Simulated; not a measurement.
# SnH: a trial structure relaxed, part 3 of 3

Aim: relax a trial structure of SnH and see where it ends.

DFT PBE, scalar-relativistic, plane waves, PAW.

## 4. Final relaxation

The end of the coarse run is made exact in the group found at a tolerance of 0.06 Å and reduced to its primitive cell.

File input.yaml:

```yaml
crystal:
  lattice:
    - [3.453325435, 0.0, 0.0]
    - [-1.7266627175, 2.9906675543, 0.0]
    - [0.0, 0.0, 5.8924918729]
  atoms:
    - { symbol: Sn, position: [0.3333333333, 0.6666666667, 0.25] }
    - { symbol: Sn, position: [0.6666666667, 0.3333333333, 0.75] }
    - { symbol: H, position: [0.0, 0.0, 0.0] }
    - { symbol: H, position: [0.0, 0.0, 0.5] }
basis:
  ecutwfc: 420
kpoints:
  mp_grid: { grid: [18, 18, 8] }
hamiltonian:
  xc: pbe
scf:
  occupations: { method: gaussian, width: 0.1 }
output:
  forces: true
  stress: true
  eigenvalues: true
relax:
  adjacent_minimum: "off"
  f_tol: 0.01
  max_steps: 80
  cell: { stress_tol: 0.05 }
```

Started as:

```
> dft run input.yaml --threads 1 --pin off --max-ram 2560MiB --backend cpu --events-out ev --progress --plain --runs-dir out
```

What it wrote:

```text
Warning: RAYON_NUM_THREADS=1 ignored (pool sized by the plan → 1); use --threads N
Engine: dft, x86_64-unknown-linux-gnu
Pseudopotentials: kind: paw
Pseudopotential: Sn, paw, valence charge 14, recommended cutoff 420 eV (normal), Sn.paw
Pseudopotential: H, paw, valence charge 1, recommended cutoff 420 eV (normal), H.paw
Functional definition: PBE
  parameter kappa = 0.804
  parameter beta = 0.06672455060314922
  exchange = pbe_x(kappa = kappa, mu = beta*pi^2/3)
  correlation = pbe_c(beta = beta)
Crystal: 4 atoms, lattice volume = 60.856 Å³
Basis set: ecut = 420 eV, 1159 PW (Γ), exchange–correlation on 48×48×80 points (8 copies of the dense FFT grid, shifted against one another)
Bands: 19, of which v1, the nominal top of the filled ones, is band 15 counted from 1 (14 counted from 0)
Symmetry: 24 space group operations
Space group: P63/mmc (ITA 194), of the structure as read, at distance tolerance 3.9e-5 Å
k-points: 185 of 2592
Non-local potential: Sn, projectors of the file, l = 0: 2, l = 1: 2, l = 2: 2, l = 3: 2
Non-local potential: H, projectors of the file, l = 0: 2, l = 1: 1
PAW form: soft (Blöchl's): semilocal exchange-correlation on the pseudo side does not see the compensation charge
PAW one-centre angular grid: Sn, 590 points (default); XC on 64 Gauss nodes
PAW one-centre angular grid: H, 110 points (default); XC on 64 Gauss nodes
Initial density: superposition of atomic densities (neutral atoms: chi_scale 0, normalization atom), corrected by the library's trained network
Initial wavefunctions: pseudopotential atomic-orbital guess
Functional: x = pbe(κ = 0.804, μ = 0.2195149727645171), c = pbe(β = 0.06672455060314922)
SCF iter   1: F=—  HF=-12078.030487 eV  |F-HF|=—  |Δ(HF+E_count)|=         —  Δρ=1.72e-3  dr2=1.80e-3  ethr=1.77e-3  ⟨swp⟩=5.7  Hψ=17124  notcnv=0
preconditioner: auto → Kerker (q_TF=auto, 2.425 Å⁻¹)  [metal: Δε(μ)=0.024 eV  Ē_g=18.722 eV  σ=0.100 eV  W_gap=0.14  n_scr=22 (ndim 8)  ℏωp=26.1 eV  f_vac=0.000  D(μ)=1.53/eV (n_scr^D=8)]
SCF iter   2: F=—  HF=-12078.029259 eV  |F-HF|=—  |Δ(HF+E_count)|=   1.23e-3  Δρ=9.65e-4  dr2=5.90e-4  ethr=5.99e-6  ⟨swp⟩=2.0  Hψ=7437  notcnv=0
SCF iter   3: F=—  HF=-12078.029191 eV  |F-HF|=—  |Δ(HF+E_count)|=   6.81e-5  Δρ=3.60e-4  dr2=1.28e-4  ethr=1.97e-6  ⟨swp⟩=2.2  Hψ=6234  notcnv=0
SCF iter   4: F=—  HF=-12078.029167 eV  |F-HF|=—  |Δ(HF+E_count)|=   2.41e-5  Δρ=1.57e-4  dr2=1.62e-5  ethr=4.28e-7  ⟨swp⟩=1.8  Hψ=3832  notcnv=0
SCF iter   5: F=—  HF=-12078.029162 eV  |F-HF|=—  |Δ(HF+E_count)|=   4.51e-6  Δρ=2.57e-5  dr2=2.74e-7  ethr=5.40e-8  ⟨swp⟩=2.0  Hψ=6202  notcnv=0
SCF iter   6: F=-12078.029162 eV  HF=-12078.029162 eV  |F-HF|=2.96e-8  |Δ(HF+E_count)|=   1.74e-7  Δρ=9.01e-6  dr2=2.87e-8  ethr=3.33e-10  ⟨swp⟩=6.8  Hψ=15818  notcnv=0
SCF 1 converged in 6 iterations: F = -12078.029162 eV  dr2 = 2.87e-8
relax step   1: F+E_penalty+E_count = -12078.02916201 eV  Δ(F+E_penalty+E_count) = +0.000e0 eV  max|allowed force component| = 2.313e-17 eV/Å  Δτ_max = 0.0000 Å  P = +0.779 GPa  Ω = 60.856 Å³  (6 SCF iters, dr2 threshold 1.00e-7 eV, accepted)
Crystal: 4 atoms, lattice volume = 62.922 Å³
Basis set: ecut = 420 eV, 1249 PW (Γ), exchange–correlation on 48×48×80 points (8 copies of the dense FFT grid, shifted against one another)
Initial density: handed on by an earlier stage of this run
Initial wavefunctions: those handed on with the density
iter 1 solved again at ethr=3.17e-6 eV; its pass at ethr=3.10e-3 eV (dr2=9.51e-4 eV) is discarded
SCF iter   1: F=—  HF=-12078.027415 eV  |F-HF|=—  |Δ(HF+E_count)|=         —  Δρ=1.16e-3  dr2=1.04e-3  ethr=3.17e-6  ⟨swp⟩=2.0  Hψ=22146  notcnv=0
preconditioner: auto → Kerker (q_TF=auto, 2.411 Å⁻¹)  [metal: Δε(μ)=0.005 eV  Ē_g=18.633 eV  σ=0.100 eV  W_gap=0.03  n_scr=22 (ndim 8)  ℏωp=25.6 eV  f_vac=0.000  D(μ)=1.67/eV (n_scr^D=10)]
SCF iter   2: F=—  HF=-12078.027156 eV  |F-HF|=—  |Δ(HF+E_count)|=   2.59e-4  Δρ=5.60e-4  dr2=2.72e-4  ethr=3.17e-6  ⟨swp⟩=1.3  Hψ=3574  notcnv=0
SCF iter   3: F=—  HF=-12078.027069 eV  |F-HF|=—  |Δ(HF+E_count)|=   8.68e-5  Δρ=9.90e-5  dr2=4.76e-6  ethr=9.08e-7  ⟨swp⟩=2.0  Hψ=4217  notcnv=0
SCF iter   4: F=—  HF=-12078.027069 eV  |F-HF|=—  |Δ(HF+E_count)|=   2.42e-7  Δρ=3.69e-5  dr2=5.51e-7  ethr=1.33e-9  ⟨swp⟩=7.1  Hψ=17593  notcnv=0
SCF iter   5: F=-12078.027069 eV  HF=-12078.027069 eV  |F-HF|=1.60e-9  |Δ(HF+E_count)|=   1.88e-8  Δρ=4.69e-6  dr2=1.25e-8  ethr=1.33e-9  ⟨swp⟩=4.1  Hψ=10733  notcnv=0
SCF 2 converged in 5 iterations: F = -12078.027069 eV  dr2 = 1.25e-8
relax step   2: F+E_penalty+E_count = -12078.02706905 eV  Δ(F+E_penalty+E_count) = +2.093e-3 eV  max|allowed force component| = 7.864e-17 eV/Å  Δτ_max = 0.0000 Å  P = -0.903 GPa  Ω = 62.922 Å³  energy of the carried Pulay correction = -1.014e-3 eV  (5 SCF iters, dr2 threshold 4.00e-7 eV, rejected (line search))
Crystal: 4 atoms, lattice volume = 61.685 Å³
Basis set: ecut = 420 eV, 1189 PW (Γ), exchange–correlation on 48×48×80 points (8 copies of the dense FFT grid, shifted against one another)
iter 1 solved again at ethr=7.68e-7 eV; its pass at ethr=3.10e-3 eV (dr2=2.30e-4 eV) is discarded
SCF iter   1: F=—  HF=-12078.031088 eV  |F-HF|=—  |Δ(HF+E_count)|=         —  Δρ=6.62e-4  dr2=3.27e-4  ethr=7.68e-7  ⟨swp⟩=3.0  Hψ=21812  notcnv=0
preconditioner: auto → Kerker (q_TF=auto, 2.419 Å⁻¹)  [metal: Δε(μ)=0.004 eV  Ē_g=18.663 eV  σ=0.100 eV  W_gap=0.02  n_scr=22 (ndim 8)  ℏωp=25.9 eV  f_vac=0.000  D(μ)=1.60/eV (n_scr^D=10)]
SCF iter   2: F=—  HF=-12078.031007 eV  |F-HF|=—  |Δ(HF+E_count)|=   8.11e-5  Δρ=3.21e-4  dr2=8.56e-5  ethr=7.68e-7  ⟨swp⟩=1.6  Hψ=3770  notcnv=0
SCF iter   3: F=—  HF=-12078.030981 eV  |F-HF|=—  |Δ(HF+E_count)|=   2.66e-5  Δρ=5.50e-5  dr2=1.40e-6  ethr=2.85e-7  ⟨swp⟩=2.0  Hψ=4250  notcnv=0
SCF iter   4: F=—  HF=-12078.030981 eV  |F-HF|=—  |Δ(HF+E_count)|=   7.86e-7  Δρ=1.91e-5  dr2=1.41e-7  ethr=4.66e-9  ⟨swp⟩=3.0  Hψ=6499  notcnv=0
SCF iter   5: F=—  HF=-12078.030981 eV  |F-HF|=—  |Δ(HF+E_count)|=   1.06e-8  Δρ=2.25e-6  dr2=3.00e-9  ethr=4.70e-10  ⟨swp⟩=2.3  Hψ=4427  notcnv=0
SCF iter   6: F=—  HF=-12078.030981 eV  |F-HF|=—  |Δ(HF+E_count)|=   1.05e-9  Δρ=5.36e-7  dr2=2.07e-10  ethr=9.99e-12  ⟨swp⟩=2.7  Hψ=6207  notcnv=0
SCF iter   7: F=-12078.030981 eV  HF=-12078.030981 eV  |F-HF|=5.46e-12  |Δ(HF+E_count)|=  9.09e-12  Δρ=9.51e-8  dr2=6.40e-12  ethr=1.00e-12  ⟨swp⟩=4.9  Hψ=12604  notcnv=0
SCF 3 converged in 7 iterations: F = -12078.030981 eV  dr2 = 6.40e-12
relax step   3: F+E_penalty+E_count = -12078.03098136 eV  Δ(F+E_penalty+E_count) = -1.819e-3 eV  max|allowed force component| = 1.480e-16 eV/Å  Δτ_max = 0.0000 Å  P = +0.067 GPa  Ω = 61.685 Å³  energy of the carried Pulay correction = -4.105e-4 eV  (7 SCF iters, accepted)
Crystal: 4 atoms, lattice volume = 61.765 Å³
iter 1 solved again at ethr=7.81e-9 eV; its pass at ethr=3.10e-3 eV (dr2=2.34e-6 eV) is discarded
SCF iter   1: F=—  HF=-12078.030971 eV  |F-HF|=—  |Δ(HF+E_count)|=         —  Δρ=5.79e-5  dr2=2.89e-6  ethr=7.81e-9  ⟨swp⟩=3.0  Hψ=23239  notcnv=0
preconditioner: auto → Kerker (q_TF=auto, 2.419 Å⁻¹)  [metal: Δε(μ)=0.006 eV  Ē_g=18.670 eV  σ=0.100 eV  W_gap=0.03  n_scr=22 (ndim 8)  ℏωp=25.9 eV  f_vac=0.000  D(μ)=1.61/eV (n_scr^D=10)]
SCF iter   2: F=—  HF=-12078.030971 eV  |F-HF|=—  |Δ(HF+E_count)|=   3.03e-7  Δρ=3.11e-5  dr2=9.72e-7  ethr=7.81e-9  ⟨swp⟩=1.2  Hψ=3564  notcnv=0
SCF iter   3: F=—  HF=-12078.030971 eV  |F-HF|=—  |Δ(HF+E_count)|=   3.27e-7  Δρ=6.91e-6  dr2=3.59e-8  ethr=3.24e-9  ⟨swp⟩=1.9  Hψ=4176  notcnv=0
SCF iter   4: F=-12078.030971 eV  HF=-12078.030971 eV  |F-HF|=9.17e-10  |Δ(HF+E_count)|=   4.96e-9  Δρ=1.66e-6  dr2=1.93e-9  ethr=9.68e-11  ⟨swp⟩=4.6  Hψ=10994  notcnv=0
SCF 4 converged in 4 iterations: F = -12078.030971 eV  dr2 = 1.93e-9
relax step   4: F+E_penalty+E_count = -12078.03097084 eV  Δ(F+E_penalty+E_count) = +1.051e-5 eV  max|allowed force component| = 3.123e-16 eV/Å  Δτ_max = 0.0000 Å  P = +0.001 GPa  Ω = 61.765 Å³  energy of the carried Pulay correction = -4.492e-4 eV  (4 SCF iters, dr2 threshold 2.90e-8 eV, accepted)
Initial wavefunctions: pseudopotential atomic-orbital guess (no wavefunctions were taken with the density)
iter 1 solved again at ethr=3.23e-7 eV; its pass at ethr=3.10e-3 eV (dr2=9.69e-5 eV) is discarded
SCF iter   1: F=—  HF=-12078.031406 eV  |F-HF|=—  |Δ(HF+E_count)|=         —  Δρ=8.82e-5  dr2=1.53e-7  ethr=3.23e-7  ⟨swp⟩=2.6  Hψ=25157  notcnv=0
preconditioner: auto → Kerker (q_TF=auto, 2.419 Å⁻¹)  [metal: Δε(μ)=0.006 eV  Ē_g=18.669 eV  σ=0.100 eV  W_gap=0.03  n_scr=22 (ndim 8)  ℏωp=25.9 eV  f_vac=0.000  D(μ)=1.61/eV (n_scr^D=10)]
SCF iter   2: F=—  HF=-12078.031425 eV  |F-HF|=—  |Δ(HF+E_count)|=   1.98e-5  Δρ=4.47e-5  dr2=3.94e-8  ethr=5.10e-10  ⟨swp⟩=2.4  Hψ=6323  notcnv=0
SCF iter   3: F=—  HF=-12078.031432 eV  |F-HF|=—  |Δ(HF+E_count)|=   6.73e-6  Δρ=4.42e-6  dr2=7.22e-10  ethr=1.31e-10  ⟨swp⟩=2.0  Hψ=4372  notcnv=0
SCF iter   4: F=—  HF=-12078.031432 eV  |F-HF|=—  |Δ(HF+E_count)|=   6.08e-8  Δρ=3.67e-7  dr2=7.50e-11  ethr=2.41e-12  ⟨swp⟩=2.0  Hψ=4428  notcnv=0
SCF iter   5: F=-12078.031432 eV  HF=-12078.031432 eV  |F-HF|=3.64e-12  |Δ(HF+E_count)|=  5.82e-11  Δρ=8.99e-8  dr2=5.26e-12  ethr=1.00e-12  ⟨swp⟩=5.4  Hψ=13108  notcnv=0
SCF 5 converged in 5 iterations: F = -12078.031432 eV  dr2 = 5.26e-12
relax step   5: F+E_penalty+E_count = -12078.03143225 eV  Δ(F+E_penalty+E_count) = -4.614e-4 eV  max|allowed force component| = 2.683e-16 eV/Å  Δτ_max = 0.0000 Å  P = +0.005 GPa  Ω = 61.765 Å³  stress off target by 1.09e-2 GPa  SCF on the basis re-selected at this cell (its energy is not comparable with the rows above)  (5 SCF iters)
basis re-selected at this cell: Δ(F+E_penalty+E_count) = -4.614e-4 eV, ΔP = +0.004 GPa vs the last step (what re-selecting the basis moved, of the pressure what is left beyond the Pulay correction that the steps carried, after the strain that the cell walked since its last selection, with what the two solves' SCF thresholds leave and, on support functions, any second-order correction that the steps lacked; it is no measure of the basis error at this ecutwfc). This SCF's stress stands 1.09e-2 GPa from its target on what of the cell is left free (relax.cell.stress_tol is 5.00e-2 GPa) and its largest allowed force component is 2.68e-16 eV/Å (relax.f_tol is 1.00e-2 eV/Å): within both
SCF converged after 5 iterations
Free energy (F): -12078.031432 eV
Harris-Foulkes:  -12078.031432 eV  (|F-HF|=3.64e-12)
Internal energy: -12078.023373 eV  (E = F + TS)
E sigma→0 (E₀):  -12078.027402 eV
Entropy (-TS):   -0.008060 eV (-2.015 meV/atom)
Fermi energy:    9.898124 eV
--- Per-component energies (eV) ---
  E_band       = -183.617664
  E_kinetic    = 395.900149
  E_local      = -1721.888188  (includes V_loc(G=0)·N_el)
  E_nonlocal   = -63.274470
  E_hartree    = 1062.147011
  E_xc         = -783.393521
  E_vxc        = -215.233921  (∫ρ·V_xc dr)
  E_paw        = -8268.487459  (= ΣΔE_a)
  E_vpaw       = -703.413202  (= ΣTr[D̂ρ^β])
  E_aug_tail   = -0.001960  (compensation charges beyond the density's cutoff)
  E_ewald      = -2699.024935
  E_smearing   = -0.008060  (= −TS)
  E_closure    = 0.000000  (closes the sum)
  Σ components = -12078.031432   (vs F -12078.031432, Δ=0.00e0)
--- Forces (eV/Å), atoms counted from 1 ---
  atom   1  Sn    -0.00000000    -0.00000000     0.00000000
  atom   2  Sn    -0.00000000     0.00000000     0.00000000
  atom   3  H      0.00000000     0.00000000    -0.00000000
  atom   4  H      0.00000000     0.00000000     0.00000000
  max |Σ_I F_I| component: 2.31e-17 eV/Å
--- Stress (GPa, compression-positive) ---
        0.002292       0.000000      -0.000000
        0.000000       0.002292      -0.000000
        0.000000      -0.000000       0.010894
  P = ⅓ Tr σ = 0.0052 GPa (0.052 kbar)
--- Band table (eV; the first three rows and the last of 185) ---
  k-point 0: bands = ["-11.7970", "-11.7840", "-11.7603", "-11.7603", "-11.7535", "-11.7535", "-11.7321", "-11.7321", "-11.6820", "-11.6820", "-1.6272", "2.4589", "3.1327", "11.7230", "14.9898", "15.0673", "15.0673", "15.2765", "16.0603"]
  k-point 1: bands = ["-11.7964", "-11.7844", "-11.7616", "-11.7616", "-11.7545", "-11.7545", "-11.7286", "-11.7286", "-11.6832", "-11.6832", "-1.5585", "1.7166", "4.0005", "11.4817", "14.8576", "14.9119", "15.1121", "15.1121", "16.0403"]
  k-point 2: bands = ["-11.7947", "-11.7856", "-11.7637", "-11.7637", "-11.7571", "-11.7571", "-11.7203", "-11.7203", "-11.6868", "-11.6868", "-1.3521", "0.8451", "5.2450", "10.6911", "14.3297", "14.7125", "15.2400", "15.2400", "15.9714"]
  k-point 184: bands = ["-11.7805", "-11.7805", "-11.7518", "-11.7518", "-11.7074", "-11.7074", "-11.7039", "-11.7039", "-11.6846", "-11.6846", "4.3328", "4.3328", "4.8210", "4.8210", "7.0237", "7.0237", "13.0771", "13.0771", "13.5924"]
--- Relaxed structure (4 steps of the walk, 3 accepted, 1 SCFs on fresh bases) ---
  F+E_penalty+E_count = -12078.03143225 eV   max|allowed force component| = 2.683e-16 eV/Å   (the final SCF, on the basis selected at the relaxed cell)
  cell:  # Å, volume = 61.7648 Å³
    - [3.466334597439629, -1.0821557069367885e-32, -7.089296975507473e-19]
    - [-1.7331672987198146, 3.0019338193996243, 3.544648487753723e-19]
    - [-1.2096637168621745e-18, -2.6928244478952274e-33, 5.9356681203786605]
  atoms:
    - { symbol: Sn, position: [0.33333333333333337, 0.6666666666666669, 0.25000000000000006] }
    - { symbol: Sn, position: [0.6666666666666667, 0.33333333333333337, 0.7500000000000001] }
    - { symbol: H, position: [-1.1522311444622218e-33, -2.1801404583556473e-34, -4.2557908196486563e-38] }
    - { symbol: H, position: [-1.1555579666323415e-33, -2.1331835869449104e-34, 0.5000000000000001] }
```

It took 26 s on 1 thread of Intel Xeon 6975P-C (Granite Rapids), shared host; peak memory 0.53 GiB.

Relaxation path:

| step | E - E(step 1) (eV/cell) | largest force component (eV/Å) | pressure (GPa) | volume (Å³) |
| --- | --- | --- | --- | --- |
| 1 | 0.0000 | 0.0000 | 0.78 | 60.86 |
| 2 | 0.0021 | 0.0000 | -0.90 | 62.92 |
| 3 | -0.0018 | 0.0000 | 0.07 | 61.69 |
| 4 | -0.0018 | 0.0000 | 0.00 | 61.76 |
| 5 | -0.0023 | 0.0000 | 0.01 | 61.76 |

Step 1 is the start. Step 5 repeats the geometry before it on a plane-wave basis chosen anew for that cell, so its energy need not be comparable with the rows above. Step 2 was tried and not accepted.

|  | before | after | change |
| --- | --- | --- | --- |
| a (Å) | 3.453 | 3.466 | +0.4 % |
| b (Å) | 3.453 | 3.466 | +0.4 % |
| c (Å) | 5.892 | 5.936 | +0.7 % |
| volume (Å³/atom) | 15.21 | 15.44 | +1.5 % |
| shortest distance (Å) | 2.479 | 2.491 | +0.5 % |
| space group (0.01 Å) | P6_3/mmc | P6_3/mmc | same |

Forces and stress were held to the start's 24 operations: a distortion of lower symmetry was not tested.

## 5. What came out

This closing draws on all 3 parts. Changes of volume or cell count from the first structure of part 1.

| quantity | value |
| --- | --- |
| symmetry at the end (tolerance 0.05 Å) | space group P6_3/mmc (No. 194) |
| conventional cell | a = 3.466 Å, b = 3.466 Å, c = 5.936 Å, α = 90.00°, β = 90.00°, γ = 120.00° |
| volume | 15.44 Å³/atom |
| energy over the elements (uncorrected; H, N, O, F and Cl as molecules), grey Sn | +0.54 eV/atom |
| gap on the mesh | none (metal) |

The space group P6_3/mmc (No. 194) is kept, and the volume per atom shrinks by 13.4 % from the first guess. The formation energy is positive, so the separate elements lie lower. No finished test with a distortion of lower symmetry is shown, so the end may be a saddle point.
